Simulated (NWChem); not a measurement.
System: C₃H₅F; SMILES C=C(C)F

All runs: NWChem. The geometry was optimised at PBE-D3(BJ)/def2-SVP. Vertical excitations in the gas phase; the lowest state need not have the same character in each row.

| level | lowest excitation, singlet (eV) | lowest state with f > 0.02, singlet (eV) | orbital gap (eV) |
|---|---|---|---|
| PBE/def2-SVP, full TDDFT | 7.14 | 7.43 | 5.48 |
| B3LYP/def2-SVP, full TDDFT | 7.56 | 7.61 | 7.29 |
| PBE0/def2-SVP, full TDDFT | 7.70 | 7.70 | 7.77 |
| LDA (Slater exchange, VWN5)/def2-SVP, full TDDFT | 7.16 | 7.45 | ___ |

Question: What belongs in the gaps?

Answer: 
- LDA (Slater exchange, VWN5)/def2-SVP, full TDDFT, orbital gap (eV): 5.44
